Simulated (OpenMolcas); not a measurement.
**C2H7AlO (SMILES C[CH2][AlH][OH]): a chain of runs**

We compute a single-point energy (HF/ANO-R0), then the energy (CASSCF(2,2)/ANO-R1), then an energy scan (CASPT2(2,2)/ANO-R1), then the energy along one coordinate (SC-NEVPT2(2,2)/ANO-R1), then an energy scan (MC-PDFT[tPBE](2,2)/ANO-R1) of C2H7AlO. 

Program for the calculation: OpenMolcas 26.06.

## Step 1: The molecule

C2H7AlO: 11 atoms, total charge 0, spin state singlet. As SMILES, `C[CH2][AlH][OH]`. The shape is that of a PBE0-D4/def2-TZVP optimisation. This is one conformer, not always the lowest.

Bond lengths: C1–C2 1.529 Å, C2–Al3 1.957 Å, Al3–O4 1.701 Å, C1–H5 1.094 Å, C1–H6 1.094 Å, C1–H7 1.094 Å, C2–H8 1.098 Å, C2–H9 1.098 Å, Al3–H10 1.582 Å, O4–H11 0.956 Å. Some angles: C1–C2–Al3 116.3°, C2–Al3–O4 121.1°, C1–C2–H8 110.2°, C1–C2–H9 110.2°, Al3–C2–H8 107.6°, Al3–C2–H9 107.6°, C2–C1–H5 111.7°, C2–C1–H6 112.3°, C2–C1–H7 111.7°, C2–Al3–H10 123.9°.

## Step 2: The energy at HF/ANO-R0 (sfX2C) (run 1)

struct.xyz

```xyz
11

C     -1.111600     0.829400     0.106400
C      0.175900     0.388000     0.802000
Al     1.254500    -0.947900    -0.137800
O      0.762600    -1.576800    -1.639300
H     -1.791000    -0.011900    -0.058700
H     -1.662600     1.575000     0.687600
H     -0.910600     1.273300    -0.872900
H     -0.049300    -0.010000     1.800700
H      0.818800     1.256800     0.997900
H      2.622300    -1.522700     0.412400
H     -0.043800    -1.310100    -2.077800
```

step1.inp

```
&gateway
 coord=struct.xyz
 basis=ANO-R0
 group=NoSym

&seward

&scf
 prorbitals=0

&localisation
 occupied
 freeze
 pipek-mezey

&localisation
 fileorb=$Project.LocOrb
 virtual
 pipek-mezey
```

Launch:

```bash
$ export MOLCAS_MEM=1860
$ pymolcas step1.inp > step1.log
```

Log:

```text
--- Start Module: gateway ---
[...]
--- Stop Module: gateway /rc=_RC_ALL_IS_WELL_ ---
[...]
      Basis functions           31
[...]
       Convergence after  13 Iterations
[...]
::    Total SCF energy                               -396.4216280326
[...]
      Total spin, S                                     0.0000000000
[...]
      Total electronic charge=   40.000000
      Total            charge=   -0.000000
[...]
      Dipole Moment (debye):
      Origin of the operator (angstrom)=    0.4565   -0.4718   -0.2451
                   X= -2.6958E+00               Y=  9.1853E-01               Z= -1.4178E+00           Total=  3.1814E+00
      Quadrupole Moment (debye*angstrom):
[...]
--- Start Module: localisation ---
[...]
--- Stop Module: localisation /rc=_RC_ALL_IS_WELL_ ---
--- Start Module: localisation ---
[...]
--- Stop Module: localisation /rc=_RC_ALL_IS_WELL_ ---
[...]
```

Wall time 2.8 s (1 thread of Arm Neoverse V2, shared host); peak memory 0.38 GiB.

## Step 3: A single-point energy at CASSCF(2,2)/ANO-R1 (sfX2C, RICD fitting) (run 2)

struct.xyz is that of step 2.

step2.input

```
&GATEWAY
Coord=struct.xyz
Basis=ANO-R0
Group=NoSym
&SEWARD
&RASSCF
FileOrb=$CurrDir/step1.LocOrb
Alter=1
1 21 30
Spin=1
Nactel=2 0 0
Inactive=19
Ras2=2
OrbListing=Nothing
>>> COPY $Project.RunFile RUNFIL1
>>> COPY $Project.RasOrb INPORB
&GATEWAY
Coord=struct.xyz
Basis=ANO-R1
Group=NoSym
RICD
&SEWARD
>>> COPY $Project.RunFile RUNFIL2
&EXPBAS
&RASSCF
FileOrb=$Project.ExpOrb
Spin=1
Nactel=2 0 0
Inactive=19
Ras2=2
OrbListing=Nothing
```

Launch:

```bash
$ export MOLCAS_MEM=1860
$ pymolcas step2.input > step2.log
```

Log:

```text
--- Start Module: gateway ---
[...]
--- Stop Module: gateway /rc=_RC_ALL_IS_WELL_ ---
[...]
      Basis functions           31
[...]
      Number of active orbitals                  2
[...]
      Spin quantum number                      0.0
[...]
      Active orbitals                            2
[...]
      Number of CSFs                             3
[...]
      Number of root(s) required                 1
[...]
      Convergence after 13 iterations
[...]
      printout of CI-coefficients larger than  0.05 for root  1
      energy=    -396.433199
      conf/sym  11     Coeff  Weight
             1  20   0.99425 0.98853
             3  02  -0.10710 0.01147
      Natural orbitals and occupation numbers for root  1
      sym 1:   1.977060   0.022940
      ************************************************************************************************************************
      *                                                    Final results                                                     *
[...]
::    RASSCF root number  1 Total energy:   -396.43319906
[...]
      Basis functions           95
[...]
--- Start Module: expbas ---
[...]
--- Stop Module: expbas /rc=_RC_ALL_IS_WELL_ ---
--- Start Module: rasscf ---
[...]
      Convergence after 15 iterations
[...]
      Natural orbitals and occupation numbers for root  1
      sym 1:   1.979864   0.020136
      ************************************************************************************************************************
      *                                                    Final results                                                     *
[...]
::    RASSCF root number  1 Total energy:   -397.19988752
[...]
      Total electronic charge=   40.000000
      Total            charge=   -0.000000
[...]
      Dipole Moment (debye):
      Origin of the operator (angstrom)=    0.4565   -0.4718   -0.2451
                   X= -1.5424E+00               Y=  1.4883E+00               Z=  6.9151E-01           Total=  2.2521E+00
      Quadrupole Moment (debye*angstrom):
[...]
--- Stop Module: rasscf /rc=_RC_ALL_IS_WELL_ ---
[...]
```

Run time: 9.6 s. Hardware: 1 thread of Arm Neoverse V2, shared host; peak memory 0.38 GiB.

## Step 4: The energy along one coordinate at CASPT2(2,2)/ANO-R1 (sfX2C, RICD fitting, ipea shift 0.25 Eh, pt2 variant SS) (run 3)

step3.inp

```
>>> COPY $CurrDir/step2.RasOrb $Project.RasOrb
>>> ForEach K in (1, 2, 3, 4, 5, 6, 7, 8, 9)

&GATEWAY
 COORD = $CurrDir/point$K.xyz
 BASIS = ANO-R1
 GROUP = NoSym
 RICD

&SEWARD

&RASSCF
 FILEORB = $Project.RasOrb
 SPIN = 1
 NACTEL = 2 0 0
 INACTIVE = 19
 RAS2 = 2
 ORBLISTING = Nothing

&CASPT2
 IMAGINARY = 0.2
 FROZEN = 8
>>> EndDo
```

Launch:

```bash
$ export MOLCAS_MEM=1860
$ pymolcas step3.inp > step3.log
```

Log:

```text
[...]
      Basis functions           95
[...]
      Number of active orbitals                  2
[...]
      Spin quantum number                      0.0
[...]
      Active orbitals                            2
[...]
      Number of CSFs                             3
[...]
      Number of root(s) required                 1
[...]
      Convergence after 10 iterations
[...]
      printout of CI-coefficients larger than  0.05 for root  1
      energy=    -397.182432
      conf/sym  11     Coeff  Weight
             1  20   0.99644 0.99290
             3  02  -0.08425 0.00710
      Natural orbitals and occupation numbers for root  1
      sym 1:   1.985805   0.014195
      ************************************************************************************************************************
      *                                                    Final results                                                     *
[...]
::    RASSCF root number  1 Total energy:   -397.18243196
[...]
      E2 (Variational):          -0.5410967250
[...]
::    CASPT2 Root  1     Total energy:   -397.72352868
[...]
      Convergence after 10 iterations
[...]
      Natural orbitals and occupation numbers for root  1
      sym 1:   1.979879   0.020121
      ************************************************************************************************************************
      *                                                    Final results                                                     *
[...]
      Convergence after 11 iterations
[...]
      Natural orbitals and occupation numbers for root  1
      sym 1:   1.694321   0.305679
      ************************************************************************************************************************
      *                                                    Final results                                                     *
[...]
      Convergence after 10 iterations
[...]
      Natural orbitals and occupation numbers for root  1
      sym 1:   1.435455   0.564545
      ************************************************************************************************************************
      *                                                    Final results                                                     *
[...]
      Convergence after 10 iterations
[...]
      Natural orbitals and occupation numbers for root  1
      sym 1:   1.192629   0.807371
      ************************************************************************************************************************
      *                                                    Final results                                                     *
[...]
::    RASSCF root number  1 Total energy:   -397.08535121
[...]
::    CASPT2 Root  1     Total energy:   -397.60429687
[...]
      Convergence after  9 iterations
[...]
      Natural orbitals and occupation numbers for root  1
      sym 1:   1.052540   0.947460
      ************************************************************************************************************************
      *                                                    Final results                                                     *
[...]
::    RASSCF root number  1 Total energy:   -397.08371018
[...]
      Dipole Moment (debye):
      Origin of the operator (angstrom)=   -0.3897    0.5762    0.4922
                   X= -1.8563E+00               Y=  1.7914E+00               Z=  8.2673E-01           Total=  2.7089E+00
      Quadrupole Moment (debye*angstrom):
[...]
      E2 (Variational):          -0.5181439849
      Total energy:            -397.6018541608
[...]
      Reference weight:           0.85454
[...]
::    CASPT2 Root  1     Total energy:   -397.60185416
[...]
```

Run time: 62 s. Hardware: 1 thread of Arm Neoverse V2, shared host; peak memory 0.084 GiB.

The scan, from its lowest point:

```csv
Al3–C2 (Å),energy (kJ/mol)
1.762,39.0
1.957,0.0
2.153,18.0
2.447,84.8
2.838,182.1
3.328,273.0
3.915,328.7
4.698,352.1
5.872,358.5
```

## Step 5: An energy scan at SC-NEVPT2(2,2)/ANO-R1 (sfX2C, RICD fitting, pt2 variant SC-NEVPT2) (run 4)

step4.inp

```
>>> EXPORT MOLCAS_PRINT=2
>>> COPY $CurrDir/step2.RasOrb $Project.RasOrb
>>> ForEach K in (1, 2, 3, 4, 5, 6, 7, 8, 9)

&gateway
 coord=$CurrDir/point$K.xyz
 basis=ANO-R1
 group=NoSym
 ricd

&seward

&rasscf
 fileorb=$Project.RasOrb
 spin=1
 nactel=2 0 0
 inactive=19
 ras2=2
 orblisting=Nothing

&caspt2
 sc-nevpt2
 frozen=8
>>> EndDo
```

Launch:

```bash
$ export MOLCAS_MEM=1860
$ pymolcas step4.inp > step4.log
```

Log:

```text
--- Start Module: gateway ---
[...]
--- Stop Module: gateway /rc=_RC_ALL_IS_WELL_ ---
[...]
      Basis functions           95
[...]
      Number of active orbitals                  2
[...]
      Spin quantum number                      0.0
[...]
      Active orbitals                            2
[...]
      Number of CSFs                             3
[...]
      Number of root(s) required                 1
[...]
      Convergence after 10 iterations
[...]
      printout of CI-coefficients larger than  0.05 for root  1
      energy=    -397.182432
      conf/sym  11     Coeff  Weight
             1  20   0.99644 0.99290
             3  02  -0.08425 0.00710
      Natural orbitals and occupation numbers for root  1
      sym 1:   1.985805   0.014195
      ************************************************************************************************************************
      *                                                    Final results                                                     *
[...]
::    RASSCF root number  1 Total energy:   -397.18243196
[...]
      E2 (Variational):          -0.5381078331
[...]
::    SC-NEVPT2 Root  1     Total energy:   -397.72043769
[...]
      Convergence after 10 iterations
[...]
      Natural orbitals and occupation numbers for root  1
      sym 1:   1.979879   0.020121
      ************************************************************************************************************************
      *                                                    Final results                                                     *
[...]
      Convergence after 11 iterations
[...]
      Natural orbitals and occupation numbers for root  1
      sym 1:   1.694321   0.305679
      ************************************************************************************************************************
      *                                                    Final results                                                     *
[...]
      Convergence after 10 iterations
[...]
      Natural orbitals and occupation numbers for root  1
      sym 1:   1.435455   0.564545
      ************************************************************************************************************************
      *                                                    Final results                                                     *
[...]
      Convergence after 10 iterations
[...]
      Natural orbitals and occupation numbers for root  1
      sym 1:   1.192629   0.807371
      ************************************************************************************************************************
      *                                                    Final results                                                     *
[...]
::    RASSCF root number  1 Total energy:   -397.08535121
[...]
::    SC-NEVPT2 Root  1     Total energy:   -397.60143856
[...]
--- Start Module: rasscf ---
[...]
      Convergence after  9 iterations
[...]
      Natural orbitals and occupation numbers for root  1
      sym 1:   1.052540   0.947460
      ************************************************************************************************************************
      *                                                    Final results                                                     *
[...]
::    RASSCF root number  1 Total energy:   -397.08371018
[...]
      Total electronic charge=   40.000000
      Total            charge=   -0.000000
[...]
--- Stop Module: rasscf /rc=_RC_ALL_IS_WELL_ ---
[...]
      E2 (Variational):          -0.5154485209
      Total energy:            -397.5991586968
[...]
      Reference weight:           0.85424
[...]
::    SC-NEVPT2 Root  1     Total energy:   -397.59915870
[...]
```

Run time: 59 s. Hardware: 1 thread of Arm Neoverse V2, shared host; peak memory 0.084 GiB.

The scan, from its lowest point:

| Al3–C2 (Å) | energy (kJ/mol) |
| --- | --- |
| 1.762 | 40.5 |
| 1.957 | 0.0 |
| 2.153 | 16.4 |
| 2.447 | 81.7 |
| 2.838 | 179.9 |
| 3.328 | 273.5 |
| 3.915 | 330.2 |
| 4.698 | 353.0 |
| 5.872 | 358.9 |

## Step 6: An energy scan at MC-PDFT[tPBE](2,2)/ANO-R1 (sfX2C, RICD fitting) (run 5)

step5.inp

```
>>> COPY $CurrDir/step2.RasOrb $Project.RasOrb
>>> ForEach K in (1, 2, 3, 4, 5, 6, 7, 8, 9)
&GATEWAY
Coord = $CurrDir/point$K.xyz
Basis = ANO-R1
Group = NoSym
RICD
&SEWARD
&RASSCF
FileOrb = $Project.RasOrb
Spin = 1
Nactel = 2 0 0
Inactive = 19
Ras2 = 2
OrbListing = Nothing
&MCPDFT
KSDFT = T:PBE
>>> EndDo
```

Launch:

```bash
$ export MOLCAS_MEM=1860
$ pymolcas step5.inp > step5.log
```

Log:

```text
--- Start Module: gateway ---
[...]
--- Stop Module: gateway /rc=_RC_ALL_IS_WELL_ ---
[...]
      Basis functions           95
[...]
      Number of active orbitals                  2
[...]
      Spin quantum number                      0.0
[...]
      Active orbitals                            2
[...]
      Number of CSFs                             3
[...]
      Number of root(s) required                 1
[...]
      Convergence after 10 iterations
[...]
      printout of CI-coefficients larger than  0.05 for root  1
      energy=    -397.182432
      conf/sym  11     Coeff  Weight
             1  20   0.99644 0.99290
             3  02  -0.08425 0.00710
      Natural orbitals and occupation numbers for root  1
      sym 1:   1.985805   0.014195
      ************************************************************************************************************************
      *                                                    Final results                                                     *
[...]
::    RASSCF root number  1 Total energy:   -397.18243196
[...]
::    MCPDFT root number  1 Total energy:   -398.29613096
[...]
      Convergence after 10 iterations
[...]
      Natural orbitals and occupation numbers for root  1
      sym 1:   1.979879   0.020121
      ************************************************************************************************************************
      *                                                    Final results                                                     *
[...]
      Convergence after 11 iterations
[...]
      Natural orbitals and occupation numbers for root  1
      sym 1:   1.694321   0.305679
      ************************************************************************************************************************
      *                                                    Final results                                                     *
[...]
      Convergence after 10 iterations
[...]
      Natural orbitals and occupation numbers for root  1
      sym 1:   1.435455   0.564545
      ************************************************************************************************************************
      *                                                    Final results                                                     *
[...]
      Convergence after 10 iterations
[...]
      Natural orbitals and occupation numbers for root  1
      sym 1:   1.192629   0.807371
      ************************************************************************************************************************
      *                                                    Final results                                                     *
[...]
::    RASSCF root number  1 Total energy:   -397.08535121
[...]
::    MCPDFT root number  1 Total energy:   -398.17130758
[...]
      Convergence after  9 iterations
[...]
      Natural orbitals and occupation numbers for root  1
      sym 1:   1.052540   0.947460
      ************************************************************************************************************************
      *                                                    Final results                                                     *
[...]
::    RASSCF root number  1 Total energy:   -397.08371018
[...]
      Total electronic charge=   40.000000
      Total            charge=   -0.000000
[...]
      Dipole Moment (debye):
      Origin of the operator (angstrom)=   -0.3897    0.5762    0.4922
                   X= -1.8563E+00               Y=  1.7914E+00               Z=  8.2673E-01           Total=  2.7089E+00
      Quadrupole Moment (debye*angstrom):
[...]
::    MCPDFT root number  1 Total energy:   -398.16939470
[...]
```

Run time: 69 s. Hardware: 1 thread of Arm Neoverse V2, shared host; peak memory 0.084 GiB.

The scan, from its lowest point:

```csv
Al3–C2 (Å),energy (kJ/mol)
1.762,37.5
1.957,0.0
2.153,17.6
2.447,82.8
2.838,180.8
3.328,277.9
3.915,340.4
4.698,365.3
5.872,370.3
```

## Step 7: Outcome

```
                                                   quantity          value
                             run 1, HF/ANO-R0: total energy  -396.42163 Eh
                            run 1, HF/ANO-R0: dipole moment         3.18 D
                              run 1, HF/ANO-R0: HOMO energy      -11.37 eV
                              run 1, HF/ANO-R0: LUMO energy        1.60 eV
                            run 1, HF/ANO-R0: HOMO–LUMO gap       12.97 eV
                    run 2, CASSCF(2,2)/ANO-R1: total energy  -397.19989 Eh
  run 2, CASSCF(2,2)/ANO-R1: dipole moment (CASSCF density)         2.25 D
       run 3, CASPT2(2,2)/ANO-R1: lowest energy of the scan  -397.73840 Eh
    run 4, SC-NEVPT2(2,2)/ANO-R1: lowest energy of the scan  -397.73588 Eh
run 5, MC-PDFT[tPBE](2,2)/ANO-R1: lowest energy of the scan  -398.31043 Eh
```
